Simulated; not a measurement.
# CH5AlOS: trial inputs and their diagnosis

3 inputs were typed for CH5AlOS. Each is run as it stands; the log then has to tell whether the result can be used.

Program: an electronic-structure code, Gaussian basis. Level of theory: the settings change from run to run. These are calculated values, not measurements.

## (1) The molecule

The geometry comes from an earlier relaxation with PBE0-D4 in a triple-zeta def2 set; it is a stationary point, not always the lowest conformer.

9 atoms, charge 0, spin multiplicity 1.

Atoms are counted from 1 here; the program's logs count them from 0.

Bond lengths: O1–Al2 1.692 Å, O1–H5 0.957 Å, Al2–C3 1.965 Å, Al2–H6 1.577 Å, C3–S4 1.801 Å, C3–H7 1.095 Å, C3–H8 1.095 Å, S4–H9 1.345 Å. Angles: Al2–O1–H5 123.5°, O1–Al2–C3 120.8°, O1–Al2–H6 117.3°, C3–Al2–H6 121.9°, Al2–C3–S4 109.9°, Al2–C3–H7 108.9°, Al2–C3–H8 108.8°, S4–C3–H7 110.9°, S4–C3–H8 110.9°, H7–C3–H8 107.4°, C3–S4–H9 99.9°.

As a file:

```mol
CH5AlOS
  3D, bonds by distance, orders not assigned

  9  8  0  0  0  0  0  0  0  0999 V2000
   -0.4674    2.2182   -0.2653 O   0  0
   -0.1329    0.9874    0.8459 Al  0  0
    0.2002   -0.8527    0.2413 C   0  0
    0.1020   -0.9337   -1.5554 S   0  0
   -0.5090    2.0787   -1.2107 H   0  0
   -0.1022    1.3814    2.3725 H   0  0
    1.1877   -1.1682    0.5933 H   0  0
   -0.5393   -1.5150    0.7029 H   0  0
    0.3492   -2.2424   -1.7415 H   0  0
  1  2  8  0
  2  3  8  0
  3  4  8  0
  1  5  8  0
  2  6  8  0
  3  7  8  0
  3  8  8  0
  4  9  8  0
M  END
```

## (2) Attempt 1

Contents of in.yaml:

```yaml
crystal:
  periodic: [true, true, true]
  atoms:
    - {symbol: O, position_ang: [-0.467436, 2.218240, -0.265292]}
    - {symbol: Al, position_ang: [-0.132858, 0.987370, 0.845889]}
    - {symbol: C, position_ang: [0.200242, -0.852724, 0.241286]}
    - {symbol: S, position_ang: [0.102044, -0.933671, -1.555398]}
    - {symbol: H, position_ang: [-0.508968, 2.078742, -1.210738]}
    - {symbol: H, position_ang: [-0.102215, 1.381388, 2.372482]}
    - {symbol: H, position_ang: [1.187688, -1.168156, 0.593283]}
    - {symbol: H, position_ang: [-0.539284, -1.515048, 0.702857]}
    - {symbol: H, position_ang: [0.349186, -2.242440, -1.741469]}
basis:
  gaussian: {orbitals: def2-SVPD}
hamiltonian: {xc: {name: r2SCAN50}, dispersion: d3bjatm}
```

Started as:

```sh
> dft run in.yaml --threads 2 --pin off --events-out ev --progress --plain --max-ram 4352MiB
```

Standard output:

```text
Error: YAML parse error: error: line 2 column 3: crystal: missing field `lattice` (a structure is typed as `lattice` and `atoms`, a molecule's as `atoms` in Å alone, or read from a run's directory, `checkpoint`)
 --> <input>:2:3
  |
1 | crystal:
2 |   periodic: [true, true, true]
  |   ^ crystal: missing field `lattice` (a structure is typed as `lattice` and `atoms`, a molecule's as `atoms` in Å alone, or read from a run's directory, `checkpoint`)
3 |   atoms:
4 |     - {symbol: O, position_ang: [-0.467436, 2.218240, -0.265292]}
  |
```

It took 0.05 s on 2 threads of Arm Neoverse V1, shared host.

What is wrong: The program refused the input. The molecule is marked periodic without a cell. Fix: set periodic to false, or give a lattice.

## (3) Attempt 2

Contents of in.yaml:

```yaml
crystal:
  periodic: [false, false, false]
  atoms:
    - {symbol: O, position_ang: [-0.467436, 2.218240, -0.265292]}
    - {symbol: Al, position_ang: [-0.132858, 0.987370, 0.845889]}
    - {symbol: C, position_ang: [0.200242, -0.852724, 0.241286]}
    - {symbol: S, position_ang: [0.102044, -0.933671, -1.555398]}
    - {symbol: H, position_ang: [-0.508968, 2.078742, -1.210738]}
    - {symbol: H, position_ang: [-0.102215, 1.381388, 2.372482]}
    - {symbol: H, position_ang: [1.187688, -1.168156, 0.593283]}
    - {symbol: H, position_ang: [-0.539284, -1.515048, 0.702857]}
    - {symbol: H, position_ang: [0.349186, -2.242440, -1.741469]}
basis:
  gaussian: {orbitals: def2-mTZVPP}
magnetization: {spin_polarized: true, initial_magnetization: 2}
hamiltonian: {xc: {name: PBE0}, pseudopotentials: {relativity: scalar}}
scf: {max_iter: 3}
```

The command is unchanged.

Standard output:

```text
Error: invalid value for `basis.gaussian`: such a run doesn't read scf.max_iter; remove what it names
```

Run time: 0.05 s. Hardware: 2 threads of Arm Neoverse V1, shared host.

Diagnosis: Refused before any calculation. The input holds a key that doesn't belong there. It also asks for charge 0 and multiplicity 3, another species or state than the molecule above. Cure: remove the key, or spell it as the input reference has it, and set charge and spin to those of the species named.

## (4) Attempt 3

Contents of in.yaml:

```yaml
crystal:
  periodic: [false, false, false]
  atoms:
    - {symbol: O, position_ang: [-0.467436, 2.218240, -0.265292]}
    - {symbol: Al, position_ang: [-0.132858, 0.987370, 0.845889]}
    - {symbol: C, position_ang: [0.200242, -0.852724, 0.241286]}
    - {symbol: S, position_ang: [0.102044, -0.933671, -1.555398]}
    - {symbol: H, position_ang: [-0.508968, 2.078742, -1.210738]}
    - {symbol: H, position_ang: [-0.102215, 1.381388, 2.372482]}
    - {symbol: H, position_ang: [1.187688, -1.168156, 0.593283]}
    - {symbol: H, position_ang: [-0.539284, -1.515048, 0.702857]}
    - {symbol: H, position_ang: [0.349186, -2.242440, -1.741469]}
basis:
  gaussian: {orbitals: aug-cc-pVTZ}
hamiltonian: {xc: {name: B2PLYP}, dispersion: d2}
output: {forces: true}
```

Same command.

Standard output:

```text
Error: YAML parse error: error: line 15 column 47: hamiltonian.dispersion: `d2` is not `none`, `rvv10`, `d3bj`, `d3bjatm`, `d4` or a map `{method: …, s8: …, a1: …, a2_bohr: …}` (numbers without units, a2 in bohr) or `{method: …, functional: …}`
  --> <input>:15:47
   |
13 | basis:
14 |   gaussian: {orbitals: aug-cc-pVTZ}
15 | hamiltonian: {xc: {name: B2PLYP}, dispersion: d2}
   |                                               ^ hamiltonian.dispersion: `d2` is not `none`, `rvv10`, `d3bj`, `d3bjatm`, `d4` or a map `{method: …, s8: …, a1: …, a2_bohr: …}` (numbers without units, a2 in bohr) or `{method: …, functional: …}`
16 | output: {forces: true}
   |
```

Wall time 0.05 s (2 threads of Arm Neoverse V1, shared host).

What is wrong: Refused before any calculation. d2 isn't among the dispersion terms that the program offers. To mend it, name d3bj, d3bjatm, d4 or rvv10, or leave the key out.

## (5) Summary

```tsv
attempt	level	ended	cause	time
1	r2SCAN50/def2-SVPD	refused	the molecule is marked periodic without a cell	0.05 s
2	PBE0/def2-mTZVPP	refused	the input holds a key that doesn't belong there	0.05 s
3	B2PLYP/aug-cc-pVTZ	refused	d2 isn't among the dispersion terms that the program offers	0.05 s
```

3 refused. A refusal costs next to no computing time.
